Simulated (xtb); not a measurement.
# CH4MgO (MgMe(OH)) at GFN2-xTB

What is the electronic atomisation energy of CH4MgO (MgMe(OH)) at GFN2-xTB? 

The calculation is run with xtb 6.7.1.

9 further runs of the same task are left out: 9 set aside as unsound or not needed.

**1. Starting point**

The species is CH4MgO (7 atoms), meant as a singlet with charge 0. SMILES: `[CH3][Mg][OH]`. The shape comes from GFN2-xTB, which is rough for such elements, and wasn't checked as a minimum.

Bond lengths: Mg1–C2 2.068 Å, Mg1–O6 1.695 Å, C2–H3 1.083 Å, C2–H4 1.083 Å, C2–H5 1.083 Å, O6–H7 0.950 Å. Angles: C2–Mg1–O6 131.5°, Mg1–C2–H3 107.7°, Mg1–C2–H4 109.4°, Mg1–C2–H5 110.2°, Mg1–O6–H7 177.1°, H3–C2–H4 109.6°, H3–C2–H5 110.0°, H4–C2–H5 109.9°.

**2. Energy and forces at GFN2-xTB**

Contents of start.xyz:

```xyz
7

Mg    -0.63157     0.31519    -0.76661
C     -0.11941     0.09197     1.22478
H      0.95553    -0.02801     1.27728
H     -0.60408    -0.79069     1.62422
H     -0.42258     0.96547     1.78936
O      0.16885    -0.14109    -2.18909
H      0.65326    -0.41282    -2.95994
```

The run is started by

```bash
xtb start.xyz --grad -c 0 --gfn 2 | tee xtb.out
```

The program printed:

```text
* xtb version 6.7.1
   ID    Z sym.   atoms
    1   12 Mg     1
    2    6 C      2
    3    1 H      3-5, 7
    4    8 O      6

           -------------------------------------------------
          |                Calculation Setup                |
           -------------------------------------------------

          program call               : xtb start.xyz --grad -c 0 --gfn 2
          coordinate file            : start.xyz
          omp threads                :                     1

           -------------------------------------------------
          |                 G F N 2 - x T B                 |
           -------------------------------------------------

      * Hamiltonian:
        H0-scaling (s, p, d)           1.850000    2.230000    2.230000
        zeta-weighting                 0.500000
      * Dispersion:
        s8                             2.700000
        a1                             0.520000
        a2                             5.000000
        s9                             5.000000
      * Repulsion:
        kExp                           1.500000    1.000000
        rExp                           1.000000
      * Coulomb:
        alpha                          2.000000
        third order                    shell-resolved
        anisotropic                    true
        a3                             3.000000
        a5                             4.000000
        cn-shift                       1.200000
        cn-exp                         4.000000
        max-rad                        5.000000

          ...................................................
          :                      SETUP                      :
          :.................................................:
          :  # basis functions                  22          :
          :  # atomic orbitals                  21          :
          :  # shells                           11          :
          :  # electrons                        16          :
          :  max. iterations                   250          :
          :  Hamiltonian                  GFN2-xTB          :
          :  restarted?                      false          :
          :  GBSA solvation                  false          :
          :  PC potential                    false          :
          :  electronic temp.          300.0000000     K    :
          :  accuracy                    1.0000000          :
          :  -> integral cutoff          0.2500000E+02      :
          :  -> integral neglect         0.1000000E-07      :
          :  -> SCF convergence          0.1000000E-05 Eh   :
          :  -> wf. convergence          0.1000000E-03 e    :
          :  Broyden damping             0.4000000          :
          :  net charge                          0          :
          :  unpaired electrons                  0          :
          ...................................................

 iter      E             dE          RMSdq      gap      omega  full diag
   1     -7.1432453 -0.714325E+01  0.182E+01    3.39       0.0  T
   2     -7.9542848 -0.811040E+00  0.166E+01    8.30       1.0  T
   3     -8.5957293 -0.641444E+00  0.654E+00    4.62       1.0  T
   4     -8.7282257 -0.132496E+00  0.563E+00    4.08       1.0  T
   5     -8.6779478  0.502779E-01  0.511E+00    4.09       1.0  T
   6     -8.8361578 -0.158210E+00  0.162E+00    3.42       1.0  T
   7     -8.8580048 -0.218470E-01  0.143E+00    3.14       1.0  T
   8     -8.8586948 -0.689979E-03  0.142E+00    3.14       1.0  T
   9     -8.8610067 -0.231195E-02  0.301E-01    3.23       1.0  T
  10     -8.8617585 -0.751759E-03  0.420E-02    3.19       1.0  T
  11     -8.8617590 -0.495304E-06  0.753E-03    3.19       5.0  T
  12     -8.8617586  0.409326E-06  0.135E-02    3.19       2.8  T
  13     -8.8617584  0.152400E-06  0.165E-02    3.19       2.3  T
  14     -8.8617591 -0.637343E-06  0.457E-03    3.19       8.3  T
  15     -8.8617591 -0.672309E-07  0.789E-04    3.19      47.9  T
  16     -8.8617591  0.767152E-09  0.522E-04    3.19      72.4  T

   *** convergence criteria satisfied after 16 iterations ***

         #    Occupation            Energy/Eh            Energy/eV
      -------------------------------------------------------------
         1        2.0000           -0.6148004             -16.7296
         2        2.0000           -0.5754790             -15.6596
         3        2.0000           -0.5014758             -13.6458
         4        2.0000           -0.4699871             -12.7890
         5        2.0000           -0.4679443             -12.7334
         6        2.0000           -0.3920229             -10.6675
         7        2.0000           -0.3918959             -10.6640
         8        2.0000           -0.3887751             -10.5791 (HOMO)
         9                         -0.2714585              -7.3868 (LUMO)
        10                         -0.0104485              -0.2843
        11                         -0.0059833              -0.1628
        12                          0.0219565               0.5975
        13                          0.0424772               1.1559
       ...                                ...                  ...
        21                          0.8951175              24.3574
      -------------------------------------------------------------
                  HL-Gap            0.1173165 Eh            3.1923 eV
             Fermi-level           -0.3301168 Eh           -8.9829 eV

 SCC (total)                   0 d,  0 h,  0 min,  0.009 sec
 SCC setup                      ...        0 min,  0.000 sec (  1.600%)
 Dispersion                     ...        0 min,  0.000 sec (  0.903%)
 classical contributions        ...        0 min,  0.000 sec (  0.312%)
 integral evaluation            ...        0 min,  0.001 sec ( 13.018%)
 iterations                     ...        0 min,  0.005 sec ( 58.991%)
 molecular gradient             ...        0 min,  0.002 sec ( 22.772%)
 printout                       ...        0 min,  0.000 sec (  1.886%)

         :::::::::::::::::::::::::::::::::::::::::::::::::::::
         ::                     SUMMARY                     ::
         :::::::::::::::::::::::::::::::::::::::::::::::::::::
         :: total energy              -8.774864458997 Eh    ::
         :: gradient norm              0.001022448771 Eh/a0 ::
         :: HOMO-LUMO gap              3.192345651115 eV    ::
         ::.................................................::
         :: SCC energy                -8.861758977242 Eh    ::
         :: -> isotropic ES            0.102806810222 Eh    ::
         :: -> anisotropic ES          0.004184893462 Eh    ::
         :: -> anisotropic XC          0.001573867997 Eh    ::
         :: -> dispersion             -0.002006901288 Eh    ::
         :: repulsion energy           0.086894518244 Eh    ::
         :: add. restraining           0.000000000000 Eh    ::
         :: total charge               0.000000000000 e     ::
         :::::::::::::::::::::::::::::::::::::::::::::::::::::

           -------------------------------------------------
          |                Property Printout                |
           -------------------------------------------------

    * Orbital Energies and Occupations

         #    Occupation            Energy/Eh            Energy/eV
      -------------------------------------------------------------
         1        2.0000           -0.6148004             -16.7296
         2        2.0000           -0.5754790             -15.6596
         3        2.0000           -0.5014758             -13.6458
         4        2.0000           -0.4699871             -12.7890
         5        2.0000           -0.4679443             -12.7334
         6        2.0000           -0.3920229             -10.6675
         7        2.0000           -0.3918959             -10.6640
         8        2.0000           -0.3887751             -10.5791 (HOMO)
         9                         -0.2714585              -7.3868 (LUMO)
        10                         -0.0104485              -0.2843
        11                         -0.0059833              -0.1628
        12                          0.0219565               0.5975
        13                          0.0424772               1.1559
        14                          0.0730268               1.9872
        15                          0.1143814               3.1125
        16                          0.2075020               5.6464
        17                          0.2358079               6.4167
        18                          0.2471290               6.7247
        19                          0.2658210               7.2334
       ...                                ...                  ...
        21                          0.8951175              24.3574
      -------------------------------------------------------------
                  HL-Gap            0.1173165 Eh            3.1923 eV
             Fermi-level           -0.3301168 Eh           -8.9829 eV

     #   Z          covCN         q      C6AA      α(0)
     1  12 Mg       1.513     0.375   117.890    26.216
     2   6 C        3.578    -0.187    25.032     7.267
     3   1 H        0.929     0.056     2.242     2.341
     4   1 H        0.928     0.048     2.340     2.392
     5   1 H        0.927     0.045     2.387     2.416
     6   8 O        1.506    -0.612    25.579     6.821
     7   1 H        0.809     0.275     0.802     1.406

 Mol. C6AA /au·bohr⁶  :        649.490333
 Mol. C8AA /au·bohr⁸  :      27408.544036
 Mol. α(0) /au        :         48.858860

Wiberg/Mayer (AO) data.
largest (>0.10) Wiberg bond orders for each atom

 ---------------------------------------------------------------------------
     #   Z sym  total        # sym  WBO       # sym  WBO       # sym  WBO
 ---------------------------------------------------------------------------
     1  12 Mg   2.157 --     6 O    1.069     2 C    0.979
     2   6 C    3.982 --     1 Mg   0.979     5 H    0.971     4 H    0.967
                             3 H    0.962
     3   1 H    0.997 --     2 C    0.962
     4   1 H    0.998 --     2 C    0.967
     5   1 H    0.998 --     2 C    0.971
     6   8 O    2.046 --     1 Mg   1.069     7 H    0.890
     7   1 H    0.925 --     6 O    0.890
 ---------------------------------------------------------------------------

Topologies differ in total number of bonds
Writing topology from bond orders to xtbtopo.mol

molecular dipole:
                 x           y           z       tot (Debye)
 q only:       -0.251       0.146       0.455
   full:       -0.688       0.383       0.740       2.748
molecular quadrupole (traceless):
                xx          xy          yy          xz          yz          zz
 q only:        1.303      -0.689       0.331      -0.580       0.256      -1.634
  q+dip:        2.175      -1.772      -0.246      -0.781       0.369      -1.928
   full:        2.773      -1.540       0.667      -0.520       0.183      -3.440

           -------------------------------------------------
          | TOTAL ENERGY               -8.774864458997 Eh   |
          | GRADIENT NORM               0.001022448771 Eh/α |
          | HOMO-LUMO GAP               3.192345651115 eV   |
           -------------------------------------------------

------------------------------------------------------------------------
------------------------------------------------------------------------
 total:
 * wall-time:     0 d,  0 h,  0 min,  0.029 sec
 *  cpu-time:     0 d,  0 h,  0 min,  0.028 sec
 * ratio c/w:     0.958 speedup
 SCF:
 * wall-time:     0 d,  0 h,  0 min,  0.009 sec
 *  cpu-time:     0 d,  0 h,  0 min,  0.009 sec
 * ratio c/w:     1.004 speedup
```

Standard error:

```text
normal termination of xtb
```

It took 0.1 s on 1 thread of AMD EPYC, shared host.

**3. The C atom: a single-point energy at GFN2-xTB**

Contents of coord:

```
$coord
      0.000000000000      0.000000000000      0.000000000000  c
$end
```

Run the same way, it converges to -1.79330 Eh (log not shown).

**4. The H atom: a single-point energy at GFN2-xTB**

Contents of coord:

```
$coord
      0.000000000000      0.000000000000      0.000000000000  h
$end
```

Run the same way, it converges to -0.39348 Eh (log not shown).

**5. The Mg atom: the energy at GFN2-xTB**

Contents of coord:

```
$coord
      0.000000000000      0.000000000000      0.000000000000  mg
$end
```

Run the same way, it converges to -0.46597 Eh (log not shown).

**6. The O atom: the energy at GFN2-xTB**

Contents of struc.xyz:

```xyz
1
O
O      0.00000000     0.00000000     0.00000000
```

Run the same way, it converges to -3.76761 Eh (log not shown).

**7. Outcome**

Level: GFN2-xTB.

| quantity | value |
| --- | --- |
| molecule: total energy | -8.77486 Eh |
| molecule: dipole moment | 2.75 D |
| molecule: HOMO energy | -10.58 eV |
| molecule: LUMO energy | -7.39 eV |
| molecule: HOMO–LUMO gap | 3.19 eV |
| molecule: dispersion energy | -5.27 kJ/mol |
| molecule: largest force on an atom | 0.037 eV/Å |
| molecule: mean polarisability (D4 model) | 48.9 bohr³ |
| C atom: total energy | -1.79330 Eh |
| C atom: dipole moment | 0.00 D |
| C atom: HOMO energy (partly filled) | -12.88 eV |
| C atom: LUMO energy | -12.88 eV |
| C atom: mean polarisability (D4 model) | 12.3 bohr³ |
| H atom: total energy | -0.39348 Eh |
| H atom: dipole moment | 0.00 D |
| H atom: HOMO energy (partly filled) | -10.71 eV |
| H atom: mean polarisability (D4 model) | 5.0 bohr³ |
| Mg atom: total energy | -0.46597 Eh |
| Mg atom: dipole moment | 0.00 D |
| Mg atom: HOMO energy | -6.34 eV |
| Mg atom: LUMO energy | -1.46 eV |
| Mg atom: HOMO–LUMO gap | 4.88 eV |
| Mg atom: mean polarisability (D4 model) | 75.6 bohr³ |
| O atom: total energy | -3.76761 Eh |
| O atom: dipole moment | 0.00 D |
| O atom: HOMO energy (partly filled) | -15.50 eV |
| electronic atomisation energy | 31.948 eV |

What this shows: The method runs without spin polarisation, so open shells lack the exchange term that lowers high spin: such energies come out too high. Taking the molecule apart into free atoms costs 31.95 eV (3082 kJ/mol), before zero-point energy and without spin-orbit coupling. Tight-binding and semi-empirical models aren't fitted to free atoms, so this value can be far from the true one.
